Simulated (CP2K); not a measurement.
# C2H6Te (dimethyl telluride): GFN1-xTB

Aim: the vertical singlet–triplet gap of C2H6Te (dimethyl telluride) at GFN1-xTB, from 2 runs. 

The results are computed with CP2K 2026.2.

4 further runs of the same task are left out: 1 that didn't finish, 3 set aside as unsound or not needed.

## Step 1: Starting point

The species is C2H6Te (9 atoms), meant as a singlet with charge 0. SMILES: `C[Te]C`. The shape is that of a PBE0-D4/def2-TZVP optimisation.

Bond lengths: C1–Te2 2.136 Å, Te2–C3 2.136 Å, C1–H4 1.088 Å, C1–H5 1.089 Å, C1–H6 1.088 Å, C3–H7 1.088 Å, C3–H8 1.089 Å, C3–H9 1.088 Å. Some angles: C1–Te2–C3 94.5°, Te2–C1–H4 109.8°, Te2–C1–H5 107.3°, Te2–C1–H6 109.8°, Te2–C3–H7 109.8°, Te2–C3–H8 107.3°, Te2–C3–H9 109.8°, H4–C1–H5 109.5°, H4–C1–H6 110.7°, H5–C1–H6 109.5°.

## Step 2: The energy at GFN1-xTB

Input file qs.inp:

```
&GLOBAL
  PROJECT qs
  RUN_TYPE ENERGY
  PRINT_LEVEL MEDIUM
&END GLOBAL

&FORCE_EVAL
  METHOD QUICKSTEP
  &DFT
    CHARGE 0
    MULTIPLICITY 1
    &QS
      METHOD XTB
      EPS_DEFAULT 1.0E-10
      &XTB
        GFN_TYPE 1
        CHECK_ATOMIC_CHARGES F
      &END XTB
    &END QS
    &POISSON
      PERIODIC NONE
      POISSON_SOLVER ANALYTIC
    &END POISSON
    &SCF
      SCF_GUESS ATOMIC
      EPS_SCF 1.0E-06
      MAX_SCF 30
      &OT ON
        MINIMIZER DIIS
        PRECONDITIONER FULL_ALL
      &END OT
      &OUTER_SCF
        EPS_SCF 1.0E-06
        MAX_SCF 5
      &END OUTER_SCF
    &END SCF
    &PRINT
      &MOMENTS
        PERIODIC F
        REFERENCE COM
        MAX_MOMENT 1
      &END MOMENTS
      &MO_CUBES
        NLUMO 1
        NHOMO -1
        WRITE_CUBE F
      &END MO_CUBES
      &HIRSHFELD OFF
      &END HIRSHFELD
    &END PRINT
  &END DFT
  &SUBSYS
    &CELL
      ABC [angstrom] 11.1 11.6 11.4
      PERIODIC NONE
    &END CELL
    &COORD
      C      4.614350     6.823100     4.769600
      Te     6.635150     6.175500     5.014800
      C      6.173650     4.770100     6.556000
      H      3.991950     5.984000     4.464600
      H      4.610050     7.582500     3.988500
      H      4.249650     7.255600     5.699300
      H      5.485650     4.017500     6.175600
      H      7.108050     4.293600     6.850200
      H      5.744150     5.287800     7.411500
    &END COORD
  &END SUBSYS
&END FORCE_EVAL
```

Run with:

```sh
$ OMP_NUM_THREADS=1 cp2k.psmp -i qs.inp > qs.out 2>&1
```

Standard output:

```text
CP2K| version string:                                       CP2K version 2026.2
[...]
 GLOBAL| Method name                                                        CP2K
[...]
 GLOBAL| Run type                                                         ENERGY
[...]
                             - Atoms:                                          9
[...]
                             - Spherical basis functions:                     29
[...]
 Number of electrons:                                                         20
[...]
     1 OT DIIS     0.15E+00    0.0     0.01146818       -11.2219483987 -1.12E+01
[...]
     6 OT DIIS     0.15E+00    0.0     0.00000069       -11.2234449664 -6.46E-10
  *** SCF run converged in     6 steps ***
[...]
 TB_DIPOLE| Moment [Debye]          0.23064499       0.07036139      -0.12051547
 TB_DIPOLE| Derivative [a.u.]       0.00000000       0.00000000       0.00000000
[...]
 ENERGY| Total FORCE_EVAL ( QS ) energy [hartree]            -11.223444966412508
[...]
```

Wall time 1.4 s (1 thread of Intel Xeon at 2.70GHz, shared host); peak memory 0.2 GiB.

## Step 3: The triplet

Input file run.inp:

```
&GLOBAL
  PROJECT run
  RUN_TYPE ENERGY
  PRINT_LEVEL MEDIUM
&END

&FORCE_EVAL
  METHOD Quickstep
  &DFT
    MULTIPLICITY 3
    LSD T
    ! Quickstep
    &QS
      METHOD XTB
      EPS_DEFAULT 1.0E-10
      &XTB
        GFN_TYPE 1
        CHECK_ATOMIC_CHARGES F
      &END
    &END
    &POISSON
      PERIODIC NONE
      POISSON_SOLVER ANALYTIC
    &END
    ! SCF settings
    &SCF
      SCF_GUESS ATOMIC
      EPS_SCF 1.0E-06
      MAX_SCF 30
      &OT
        MINIMIZER DIIS
        PRECONDITIONER FULL_ALL
      &END
      &OUTER_SCF
        EPS_SCF 1.0E-06
        MAX_SCF 5
      &END
    &END
    ! extra output
    &PRINT
      &MOMENTS
        PERIODIC F
        REFERENCE COM
        MAX_MOMENT 1
      &END
      &MO_CUBES
        NLUMO 1
        NHOMO -1
        WRITE_CUBE F
      &END
      &HIRSHFELD OFF
      &END
    &END
  &END
  ! atoms, cell and kinds
  &SUBSYS
    ! vacuum box
    &CELL
      ABC 11.1 11.6 11.4
      PERIODIC NONE
    &END
    &COORD
      C      4.614350     6.823100     4.769600
      Te     6.635150     6.175500     5.014800
      C      6.173650     4.770100     6.556000
      H      3.991950     5.984000     4.464600
      H      4.610050     7.582500     3.988500
      H      4.249650     7.255600     5.699300
      H      5.485650     4.017500     6.175600
      H      7.108050     4.293600     6.850200
      H      5.744150     5.287800     7.411500
    &END
  &END
&END
```

Run with:

```sh
$ OMP_NUM_THREADS=1 cp2k.psmp -i run.inp -o run.out
```

Standard output:

```text
CP2K| version string:                                       CP2K version 2026.2
[...]
 GLOBAL| Method name                                                        CP2K
[...]
 GLOBAL| Run type                                                         ENERGY
[...]
                             - Atoms:                                          9
[...]
                             - Spherical basis functions:                     29
[...]
 Number of electrons:                                                         11
[...]
     1 OT DIIS     0.15E+00    0.1     0.02447118       -11.0537212004 -1.11E+01
[...]
    10 OT DIIS     0.15E+00    0.0     0.00000071       -11.0770088303 -1.66E-10
  *** SCF run converged in    10 steps ***
[...]
 TB_DIPOLE| Moment [Debye]          0.49970031       0.15296375      -0.26103586
 TB_DIPOLE| Derivative [a.u.]       0.00000000       0.00000000       0.00000000
[...]
 ENERGY| Total FORCE_EVAL ( QS ) energy [hartree]            -11.077008830336046
[...]
```

Run time: 1.8 s. Hardware: 1 thread of Intel Xeon at 2.70GHz, shared host; peak memory 0.2 GiB.

## Step 4: Outcome

Level: GFN1-xTB.

| quantity | value |
| --- | --- |
| singlet: total energy | -11.22344 Eh |
| singlet: dipole moment (from atomic charges alone) | 0.27 D |
| singlet: HOMO energy | -9.82 eV |
| singlet: dispersion energy | -6.79 kJ/mol |
| triplet: total energy | -11.07701 Eh |
| triplet: dipole moment (from atomic charges alone) | 0.58 D |
| triplet: HOMO energy (highest over α and β) | -6.40 eV |
| triplet: dispersion energy | -6.79 kJ/mol |
| vertical energy of the triplet above the singlet | 3.985 eV |

What this shows: The method runs without spin polarisation, so open shells lack the exchange term that lowers high spin: such gaps come out too high and can have the wrong sign. At this shape the triplet lies 3.98 eV (384 kJ/mol) above the singlet. The dipole (singlet) comes from point charges on the atoms alone, without atomic dipoles, so it is partial. The dipole (triplet) comes from point charges on the atoms alone, without atomic dipoles, so it is partial.
